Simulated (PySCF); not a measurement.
# BGeH₅O₂S: NMR shifts and electronic excitations at several levels of theory

How much do the NMR shifts and electronic excitations of BGeH₅O₂S (`O[B](O)[GeH2][SH]`) depend on the level of theory, and what does each level cost?

The runs use PySCF 2.14.0, with density-fitted response routines of our own; the level of theory stands in each step. All values are computed, except where a source is named. Atoms count from 0, in the outputs and in this text.

### 1 The starting structure

10 atoms, charge 0, multiplicity 1; geometry from: GFN2-xTB. The atoms were then displaced at random by about 0.01 Å, so the start is not that level's minimum.

Bonds of the start (Å): O0–B1 1.36, B1–O2 1.35, B1–Ge3 2.07, Ge3–S4 2.20, O0–H5 0.96, O2–H6 0.94, Ge3–H7 1.51, Ge3–H8 1.50, S4–H9 1.33.

### 2 Optimising the geometry at PBE0-D3(BJ)/def2-SVP

What the job is given:

```
{"job": {"xc": "PBE0", "basis": "def2-SVP", "d3": "d3bj", "grid": 1, "shake": 0.01, "kind": "geom"}, "charge": 0, "multiplicity": 1}
O     -0.838070    -1.029230     1.212390
B     -0.839180    -0.203340     0.131580
O     -1.777330    -0.144060    -0.842940
Ge     0.812000     1.023840    -0.073800
S      2.492380    -0.069600    -0.990180
H     -1.603120    -1.596780     1.336220
H     -2.514260    -0.721640    -0.801390
H      1.346190     1.656410     1.190260
H      0.620020     2.199430    -0.983530
H      2.351790    -1.135960    -0.199660
```

Started as:

```
OMP_NUM_THREADS=1 python probes_run.py task.json out
```

The driver reads the jobs from task.json and runs them one after another.

Output:

```text
step   0  E = -2652.51051629  max force = 0.022589
step   1  E = -2652.51430497  max force = 0.007667
step   2  E = -2652.51460990  max force = 0.001737
step   3  E = -2652.51463468  max force = 0.001749
step   4  E = -2652.51466772  max force = 0.001590
step   5  E = -2652.51469580  max force = 0.001036
step   6  E = -2652.51472944  max force = 0.000766
step   7  E = -2652.51482039  max force = 0.001373
step   8  E = -2652.51488582  max force = 0.001477
step   9  E = -2652.51495029  max force = 0.001197
step  10  E = -2652.51501987  max force = 0.000620
step  11  E = -2652.51508062  max force = 0.000815
step  12  E = -2652.51511398  max force = 0.000582
step  13  E = -2652.51515151  max force = 0.000537
step  14  E = -2652.51517022  max force = 0.000562
step  15  E = -2652.51518571  max force = 0.000349
step  16  E = -2652.51518831  max force = 0.000194
optimisation converged
```

Wall time 96 s (1 thread of Arm Neoverse V1, shared host); peak memory 0.49 GiB.

Along the way:

| step | energy from step 0 (eV) | largest force component (eV/Å) |
| --- | --- | --- |
| 0 | 0.0000 | 1.1616 |
| 1 | -0.1031 | 0.3943 |
| 2 | -0.1114 | 0.0893 |
| 3 | -0.1121 | 0.0899 |
| 4 | -0.1130 | 0.0818 |
| 5 | -0.1137 | 0.0533 |
| 6 | -0.1146 | 0.0394 |
| 7 | -0.1171 | 0.0706 |
| 8 | -0.1189 | 0.0760 |
| 9 | -0.1207 | 0.0616 |
| 10 | -0.1225 | 0.0319 |
| 11 | -0.1242 | 0.0419 |
| 12 | -0.1251 | 0.0299 |
| 13 | -0.1261 | 0.0276 |
| 14 | -0.1266 | 0.0289 |
| 15 | -0.1271 | 0.0179 |
| 16 | -0.1271 | 0.0100 |

Distances of close pairs at the start and the end, largest changes first:

| bond | before (Å) | after (Å) | change (Å) |
| --- | --- | --- | --- |
| Ge3–S4 | 2.204 | 2.248 | +0.044 |
| Ge3–H8 | 1.499 | 1.538 | +0.040 |
| Ge3–H7 | 1.511 | 1.545 | +0.034 |
| O2–H6 | 0.937 | 0.965 | +0.028 |
| S4–H9 | 1.335 | 1.351 | +0.016 |
| B1–Ge3 | 2.067 | 2.072 | +0.005 |
| O0–H5 | 0.961 | 0.965 | +0.004 |
| B1–O2 | 1.354 | 1.356 | +0.002 |

The end geometry stands in the next job.

| at the end point | value |
| --- | --- |
| point group (found at 0.08 Å tolerance) | C1 |
| rotational constants (GHz, main isotopes) | 3.785, 1.506, 1.242 |
| dipole moment (D) | 5.03 |

### 3 Shielding tensors: PBE0/6-31G*

What the job is given:

```
{"job": {"kind": "nmr", "xc": "PBE0", "basis": "6-31G*", "pop": true}, "charge": 0, "multiplicity": 1}
O     -0.486520    -1.387994     0.786711
B     -0.785777    -0.265609     0.080125
O     -1.945454    -0.055952    -0.590654
Ge     0.695337     1.181268    -0.003550
S      2.519663     0.167179    -0.838020
H     -1.159657    -2.079175     0.779044
H     -2.586635    -0.776224    -0.545503
H      1.034148     1.801564     1.370524
H      0.411946     2.324663    -0.992927
H      2.354543    -0.931187    -0.068332
```

Level: GIAO PBE0/6-31G* NMR shielding, non-relativistic, gas phase.

Output:

```text
coarse grid: 41632 points
cycle   1  E = -2652.5506458062  dE = -6.736e-02  |g| = 9.050e-01  |ddm| = 2.989e+00
cycle   2  E = -2652.4430107850  dE =  1.076e-01  |g| = 1.195e+00  |ddm| = 1.443e+00
cycle   3  E = -2652.7004961099  dE = -2.575e-01  |g| = 7.448e-02  |ddm| = 8.322e-01
cycle   4  E = -2652.7017155977  dE = -1.219e-03  |g| = 2.104e-02  |ddm| = 8.282e-02
cycle   5  E = -2652.7018029187  dE = -8.732e-05  |g| = 6.259e-03  |ddm| = 2.325e-02
cycle   6  E = -2652.7018093324  dE = -6.414e-06  |g| = 2.022e-03  |ddm| = 6.480e-03
final grid: 85272 points
cycle   7  E = -2652.7017753366  dE =  9.300e-07  |g| = 3.060e-03  |ddm| = 3.885e-03
cycle   8  E = -2652.7017725573  dE =  2.779e-06  |g| = 4.922e-03  |ddm| = 5.341e-03
cycle   9  E = -2652.7017771447  dE = -4.587e-06  |g| = 2.669e-04  |ddm| = 3.183e-03
cycle  10  E = -2652.7017771610  dE = -1.626e-08  |g| = 2.802e-05  |ddm| = 2.697e-04
cycle  11  E = -2652.7017771611  dE = -1.369e-10  |g| = 3.897e-06  |ddm| = 2.846e-05
converged SCF energy = -2652.7017771611

GIAO shielding tensors (ppm)
atom      isotropic    diamagn.    paramagn.     s11        s22        s33       span
  0 O      208.684     388.636    -179.952    111.405    250.127    264.520    153.115
  1 B       86.096     196.779    -110.682     72.782     80.512    104.996     32.214
  2 O      207.505     387.203    -179.698    110.621    252.991    258.903    148.282
  3 Ge    1685.139    2759.978   -1074.839   1604.941   1667.369   1783.105    178.164
  4 S      786.292    1056.203    -269.911    671.757    710.466    976.653    304.896
  5 H       28.789      28.418       0.370     23.737     24.420     38.208     14.471
  6 H       28.698      27.909       0.788     23.726     24.277     38.089     14.363
  7 H       27.117      28.576      -1.459     20.469     22.322     38.561     18.092
  8 H       27.320      28.664      -1.344     21.120     22.342     38.499     17.379
  9 H       32.266      30.968       1.298     23.200     30.469     43.129     19.929
```

Wall time 9.5 s (1 thread of Arm Neoverse V1, shared host); peak memory 0.71 GiB.

Shifts follow as δ = σ(reference) − σ, with reference shieldings (ppm) from runs at the same level and on the same kind of geometry: ¹H TMS 31.96, ¹⁷O H2O 324.2, ¹¹B BF3·OEt2 112.3, ³³S CS2 546, ⁷³Ge GeMe4 1541. The references are single molecules in the gas phase, so shifts against H2O, NH3, PH3, H3PO4 or CFCl3 are not on the usual liquid scales and can be off by tens of ppm. Atoms listed in one row are averaged.

| atoms | environment | σ (ppm) | δ (ppm) |
| --- | --- | --- | --- |
| H7, H8 | hydrogen on a germanium bonded to B, S | 27.22 | 4.74 |
| H5, H6 | hydrogen on an oxygen bonded to B | 28.74 | 3.22 |
| H9 | hydrogen on a sulfur bonded to Ge | 32.27 | -0.30 |
| O0, O2 | oxygen bonded to B, H | 208.1 | 116.1 |
| B1 | boron bonded to Ge, 2 O | 86.1 | 26.2 |
| Ge3 | germanium bonded to B, S, 2 H | 1685 | -144 |
| S4 | sulfur bonded to Ge, H | 786 | -240 |

The run also stored atomic charges by several schemes (e):

| atoms | Mulliken | IAO | Hirshfeld | ESP fit |
| --- | --- | --- | --- | --- |
| O0, O2 | -0.59 | -0.53 | -0.24 | -0.62 |
| B1 | 0.52 | 0.32 | 0.16 | 0.48 |
| Ge3 | -0.11 | 0.39 | 0.20 | 0.08 |
| S4 | -0.27 | -0.31 | -0.19 | -0.37 |

Mayer bond orders: O0–B1 1.20, B1–O2 1.20, B1–Ge3 0.90, Ge3–S4 1.00.

### 4 Nuclear shieldings: PBE0/def2-SVP

Same as in step 3 but for these lines:

```diff
@@ -1,2 +1,2 @@
-{"job": {"kind": "nmr", "xc": "PBE0", "basis": "6-31G*", "pop": true}, "charge": 0, "multiplicity": 1}
+{"job": {"kind": "nmr", "xc": "PBE0", "basis": "def2-SVP", "pop": true}, "charge": 0, "multiplicity": 1}
 O     -0.486520    -1.387994     0.786711
```

Method: GIAO PBE0/def2-SVP NMR shielding, non-relativistic, gas phase.

Output:

```text
coarse grid: 41632 points
cycle   1  E = -2652.3618057652  dE = -1.235e-01  |g| = 8.943e-01  |ddm| = 3.229e+00
cycle   2  E = -2652.2489766003  dE =  1.128e-01  |g| = 1.193e+00  |ddm| = 1.648e+00
cycle   3  E = -2652.5068052905  dE = -2.578e-01  |g| = 7.271e-02  |ddm| = 9.646e-01
cycle   4  E = -2652.5078970733  dE = -1.092e-03  |g| = 2.105e-02  |ddm| = 8.440e-02
cycle   5  E = -2652.5079786557  dE = -8.158e-05  |g| = 5.939e-03  |ddm| = 2.455e-02
cycle   6  E = -2652.5079843538  dE = -5.698e-06  |g| = 1.974e-03  |ddm| = 6.633e-03
final grid: 85272 points
cycle   7  E = -2652.5079503481  dE =  9.086e-07  |g| = 2.990e-03  |ddm| = 4.172e-03
cycle   8  E = -2652.5079476450  dE =  2.703e-06  |g| = 4.832e-03  |ddm| = 5.834e-03
cycle   9  E = -2652.5079520839  dE = -4.439e-06  |g| = 2.729e-04  |ddm| = 3.484e-03
cycle  10  E = -2652.5079521009  dE = -1.700e-08  |g| = 2.825e-05  |ddm| = 2.879e-04
cycle  11  E = -2652.5079521011  dE = -1.492e-10  |g| = 3.523e-06  |ddm| = 3.382e-05
converged SCF energy = -2652.5079521011

GIAO shielding tensors (ppm)
atom      isotropic    diamagn.    paramagn.     s11        s22        s33       span
  0 O      216.139     380.256    -164.117    117.766    255.343    275.306    157.540
  1 B       80.466     205.483    -125.017     63.038     76.874    101.485     38.446
  2 O      213.432     377.617    -164.184    115.662    252.638    271.998    156.336
  3 Ge    1621.567    2756.543   -1134.977   1524.259   1615.557   1724.884    200.625
  4 S      819.405    1055.240    -235.835    719.097    745.830    993.288    274.192
  5 H       28.145      30.565      -2.421     22.935     23.210     38.289     15.354
  6 H       27.993      29.778      -1.786     22.952     23.014     38.012     15.060
  7 H       26.683      28.625      -1.941     20.008     21.952     38.090     18.082
  8 H       26.953      28.652      -1.699     20.848     22.038     37.973     17.124
  9 H       31.927      31.194       0.733     22.518     29.720     43.543     21.025
```

Run time: 9.8 s. Hardware: 1 thread of Arm Neoverse V1, shared host; peak memory 0.6 GiB.

Key values: δ O0 128.3, B1 30.2, Ge3 -163, S4 -252, H7 4.52, H5 3.27 ppm (means over like atoms).

### 5 NMR shieldings: PBE0/def2-TZVP

Same as in step 4 but for these lines:

```diff
@@ -1,2 +1,2 @@
-{"job": {"kind": "nmr", "xc": "PBE0", "basis": "def2-SVP", "pop": true}, "charge": 0, "multiplicity": 1}
+{"job": {"kind": "nmr", "xc": "PBE0", "basis": "def2-TZVP", "pop": true}, "charge": 0, "multiplicity": 1}
 O     -0.486520    -1.387994     0.786711
```

Level: GIAO PBE0/def2-TZVP NMR shielding, non-relativistic, gas phase.

Output:

```text
coarse grid: 41632 points
cycle   1  E = -2652.9477407541  dE = -7.102e-02  |g| = 1.078e+00  |ddm| = 2.454e+00
cycle   2  E = -2652.7886539488  dE =  1.591e-01  |g| = 1.473e+00  |ddm| = 1.365e+00
cycle   3  E = -2653.1149371481  dE = -3.263e-01  |g| = 1.006e-01  |ddm| = 8.235e-01
cycle   4  E = -2653.1165425146  dE = -1.605e-03  |g| = 3.703e-02  |ddm| = 7.130e-02
cycle   5  E = -2653.1167022804  dE = -1.598e-04  |g| = 7.152e-03  |ddm| = 1.908e-02
cycle   6  E = -2653.1167098134  dE = -7.533e-06  |g| = 2.310e-03  |ddm| = 6.782e-03
final grid: 85272 points
cycle   7  E = -2653.1166689830  dE =  8.395e-07  |g| = 3.267e-03  |ddm| = 4.573e-03
cycle   8  E = -2653.1166666575  dE =  2.326e-06  |g| = 4.970e-03  |ddm| = 5.216e-03
cycle   9  E = -2653.1166710061  dE = -4.349e-06  |g| = 4.365e-04  |ddm| = 2.861e-03
cycle  10  E = -2653.1166710475  dE = -4.136e-08  |g| = 6.228e-05  |ddm| = 3.264e-04
cycle  11  E = -2653.1166710480  dE = -5.384e-10  |g| = 6.138e-06  |ddm| = 3.874e-05
converged SCF energy = -2653.1166710480

GIAO shielding tensors (ppm)
atom      isotropic    diamagn.    paramagn.     s11        s22        s33       span
  0 O      196.481     384.406    -187.926     95.445    241.300    252.696    157.251
  1 B       72.468     196.315    -123.847     58.414     65.969     93.021     34.606
  2 O      194.396     382.594    -188.198     94.077    243.674    245.438    151.362
  3 Ge    1558.510    2760.458   -1201.948   1463.374   1540.130   1672.027    208.652
  4 S      763.994    1056.657    -292.663    656.387    682.561    953.034    296.647
  5 H       28.475      29.487      -1.013     23.585     23.678     38.162     14.577
  6 H       28.362      29.077      -0.715     23.461     23.611     38.015     14.555
  7 H       26.600      28.132      -1.533     19.974     21.931     37.894     17.920
  8 H       26.952      28.306      -1.355     20.947     22.109     37.799     16.852
  9 H       31.648      31.038       0.610     22.666     29.480     42.799     20.132
```

Run time: 23 s. Hardware: 1 thread of Arm Neoverse V1, shared host; peak memory 0.95 GiB.

This run: δ O0 137.1, B1 30.2, Ge3 -185, S4 -272, H7 4.71, H5 3.06 ppm (means over like atoms).

### 6 Nuclear shieldings: PBE0/cc-pVDZ

Same as in step 5 but for these lines:

```diff
@@ -1,2 +1,2 @@
-{"job": {"kind": "nmr", "xc": "PBE0", "basis": "def2-TZVP", "pop": true}, "charge": 0, "multiplicity": 1}
+{"job": {"kind": "nmr", "xc": "PBE0", "basis": "cc-pVDZ", "pop": true}, "charge": 0, "multiplicity": 1}
 O     -0.486520    -1.387994     0.786711
```

With the program's defaults for keys left out, this is: GIAO PBE0/cc-pVDZ NMR shielding, non-relativistic, gas phase.

Output:

```text
coarse grid: 41632 points
cycle   1  E = -2652.8644467065  dE = -4.326e-02  |g| = 8.502e-01  |ddm| = 5.937e+00
cycle   2  E = -2652.7576158949  dE =  1.068e-01  |g| = 1.140e+00  |ddm| = 2.669e+00
cycle   3  E = -2653.0049183698  dE = -2.473e-01  |g| = 6.810e-02  |ddm| = 1.471e+00
cycle   4  E = -2653.0059278825  dE = -1.010e-03  |g| = 1.828e-02  |ddm| = 1.635e-01
cycle   5  E = -2653.0060161005  dE = -8.822e-05  |g| = 5.311e-03  |ddm| = 5.175e-02
cycle   6  E = -2653.0060226252  dE = -6.525e-06  |g| = 2.179e-03  |ddm| = 1.156e-02
final grid: 85272 points
cycle   7  E = -2653.0059787114  dE =  1.439e-06  |g| = 3.538e-03  |ddm| = 7.270e-03
cycle   8  E = -2653.0059744463  dE =  4.265e-06  |g| = 5.930e-03  |ddm| = 1.097e-02
cycle   9  E = -2653.0059811240  dE = -6.678e-06  |g| = 1.880e-04  |ddm| = 6.723e-03
cycle  10  E = -2653.0059811339  dE = -9.857e-09  |g| = 1.815e-05  |ddm| = 4.415e-04
cycle  11  E = -2653.0059811340  dE = -9.823e-11  |g| = 3.115e-06  |ddm| = 4.617e-05
converged SCF energy = -2653.0059811340

GIAO shielding tensors (ppm)
atom      isotropic    diamagn.    paramagn.     s11        s22        s33       span
  0 O      213.799     378.505    -164.705    115.041    255.924    270.432    155.391
  1 B       83.574     206.104    -122.530     66.973     77.787    105.963     38.990
  2 O      210.845     376.970    -166.125    112.713    253.144    266.678    153.965
  3 Ge    1692.210    2756.402   -1064.192   1608.490   1675.533   1792.608    184.119
  4 S      809.703    1056.684    -246.982    709.458    739.437    980.212    270.754
  5 H       28.255      31.175      -2.920     23.062     23.454     38.248     15.187
  6 H       28.138      30.629      -2.491     23.118     23.289     38.006     14.888
  7 H       26.671      28.553      -1.881     19.948     21.894     38.172     18.224
  8 H       26.978      28.641      -1.663     20.787     22.077     38.070     17.283
  9 H       31.838      31.069       0.769     22.601     29.658     43.254     20.654
```

It took 11 s on 1 thread of Arm Neoverse V1, shared host; peak memory 0.62 GiB.

In short: δ O0 131.0, B1 30.2, Ge3 -149, S4 -261, H7 4.47, H5 3.09 ppm (means over like atoms).

### 7 Shielding tensors: PBE0/cc-pVTZ

Same as in step 6 but for these lines:

```diff
@@ -1,2 +1,2 @@
-{"job": {"kind": "nmr", "xc": "PBE0", "basis": "cc-pVDZ", "pop": true}, "charge": 0, "multiplicity": 1}
+{"job": {"kind": "nmr", "xc": "PBE0", "basis": "cc-pVTZ", "pop": true}, "charge": 0, "multiplicity": 1}
 O     -0.486520    -1.387994     0.786711
```

Level: GIAO PBE0/cc-pVTZ NMR shielding, non-relativistic, gas phase.

Output:

```text
coarse grid: 41632 points
cycle   1  E = -2652.9975860054  dE = -6.894e-02  |g| = 9.655e-01  |ddm| = 5.954e+00
cycle   2  E = -2652.8571563019  dE =  1.404e-01  |g| = 1.323e+00  |ddm| = 2.615e+00
cycle   3  E = -2653.1533534901  dE = -2.962e-01  |g| = 9.243e-02  |ddm| = 1.532e+00
cycle   4  E = -2653.1547369571  dE = -1.383e-03  |g| = 2.753e-02  |ddm| = 1.486e-01
cycle   5  E = -2653.1548508662  dE = -1.139e-04  |g| = 6.146e-03  |ddm| = 3.824e-02
cycle   6  E = -2653.1548588378  dE = -7.972e-06  |g| = 2.126e-03  |ddm| = 1.091e-02
final grid: 85272 points
cycle   7  E = -2653.1548272446  dE =  1.057e-06  |g| = 3.266e-03  |ddm| = 7.465e-03
cycle   8  E = -2653.1548242983  dE =  2.946e-06  |g| = 5.208e-03  |ddm| = 1.000e-02
cycle   9  E = -2653.1548293907  dE = -5.092e-06  |g| = 3.805e-04  |ddm| = 5.942e-03
cycle  10  E = -2653.1548294265  dE = -3.577e-08  |g| = 3.301e-05  |ddm| = 5.378e-04
cycle  11  E = -2653.1548294267  dE = -2.028e-10  |g| = 3.671e-06  |ddm| = 4.405e-05
converged SCF energy = -2653.1548294267

GIAO shielding tensors (ppm)
atom      isotropic    diamagn.    paramagn.     s11        s22        s33       span
  0 O      198.007     378.954    -180.948     96.444    242.996    254.580    158.136
  1 B       73.210     198.503    -125.293     60.630     66.185     92.816     32.185
  2 O      195.552     377.264    -181.711     95.474    245.005    246.178    150.704
  3 Ge    1593.494    2756.869   -1163.375   1496.054   1575.370   1709.059    213.005
  4 S      790.704    1056.423    -265.719    691.183    715.940    964.989    273.806
  5 H       27.962      30.933      -2.971     22.906     22.963     38.016     15.110
  6 H       27.860      30.419      -2.559     22.761     22.965     37.854     15.093
  7 H       26.583      28.508      -1.925     19.965     21.912     37.871     17.906
  8 H       26.916      28.569      -1.653     20.907     22.094     37.748     16.841
  9 H       31.582      31.062       0.520     22.480     29.317     42.949     20.469
```

Run time: 30 s. Hardware: 1 thread of Arm Neoverse V1, shared host; peak memory 0.98 GiB.

This run: δ O0 138.1, B1 29.5, Ge3 -178, S4 -266, H7 4.54, H5 3.38 ppm (means over like atoms).

### 8 NMR shieldings: PBE0/aug-cc-pVDZ

Same as in step 7 but for these lines:

```diff
@@ -1,2 +1,2 @@
-{"job": {"kind": "nmr", "xc": "PBE0", "basis": "cc-pVTZ", "pop": true}, "charge": 0, "multiplicity": 1}
+{"job": {"kind": "nmr", "xc": "PBE0", "basis": "aug-cc-pVDZ", "pop": true}, "charge": 0, "multiplicity": 1}
 O     -0.486520    -1.387994     0.786711
```

Level: GIAO PBE0/aug-cc-pVDZ NMR shielding, non-relativistic, gas phase.

Output:

```text
coarse grid: 41632 points
cycle   1  E = -2652.8924216156  dE = -5.146e-02  |g| = 8.310e-01  |ddm| = 6.608e+00
cycle   2  E = -2652.7593297695  dE =  1.331e-01  |g| = 1.184e+00  |ddm| = 2.687e+00
cycle   3  E = -2653.0280499037  dE = -2.687e-01  |g| = 6.677e-02  |ddm| = 1.482e+00
cycle   4  E = -2653.0289320932  dE = -8.822e-04  |g| = 2.135e-02  |ddm| = 1.743e-01
cycle   5  E = -2653.0290537260  dE = -1.216e-04  |g| = 6.463e-03  |ddm| = 6.373e-02
cycle   6  E = -2653.0290661503  dE = -1.242e-05  |g| = 1.658e-03  |ddm| = 1.559e-02
cycle   7  E = -2653.0290667440  dE = -5.937e-07  |g| = 6.033e-04  |ddm| = 3.333e-03
final grid: 85272 points
cycle   8  E = -2653.0290260796  dE =  8.148e-08  |g| = 1.004e-03  |ddm| = 6.514e-03
cycle   9  E = -2653.0290257199  dE =  3.597e-07  |g| = 1.709e-03  |ddm| = 3.157e-03
cycle  10  E = -2653.0290262723  dE = -5.524e-07  |g| = 6.257e-05  |ddm| = 1.941e-03
cycle  11  E = -2653.0290262734  dE = -1.026e-09  |g| = 9.977e-06  |ddm| = 1.266e-04
cycle  12  E = -2653.0290262734  dE = -1.455e-11  |g| = 3.441e-06  |ddm| = 1.845e-05
converged SCF energy = -2653.0290262734

GIAO shielding tensors (ppm)
atom      isotropic    diamagn.    paramagn.     s11        s22        s33       span
  0 O      208.672     375.507    -166.835    112.503    250.803    262.709    150.205
  1 B       79.706     185.581    -105.875     64.750     74.692     99.676     34.925
  2 O      207.436     376.078    -168.642    112.356    254.362    255.591    143.235
  3 Ge    1704.455    2762.372   -1057.917   1627.321   1674.492   1811.553    184.232
  4 S      804.514    1055.752    -251.237    717.601    739.840    956.101    238.500
  5 H       28.275      34.403      -6.128     23.259     23.339     38.229     14.971
  6 H       28.166      34.013      -5.847     23.065     23.297     38.137     15.072
  7 H       26.467      27.991      -1.524     19.745     21.798     37.859     18.114
  8 H       26.835      28.133      -1.299     20.735     22.049     37.719     16.984
  9 H       31.738      32.505      -0.767     22.748     29.694     42.771     20.023
```

Run time: 20 s. Hardware: 1 thread of Arm Neoverse V1, shared host; peak memory 0.85 GiB.

In short: δ O0 127.9, B1 30.5, Ge3 -190, S4 -247, H7 4.74, H5 3.17 ppm (means over like atoms).

[end of part 1 of 2]
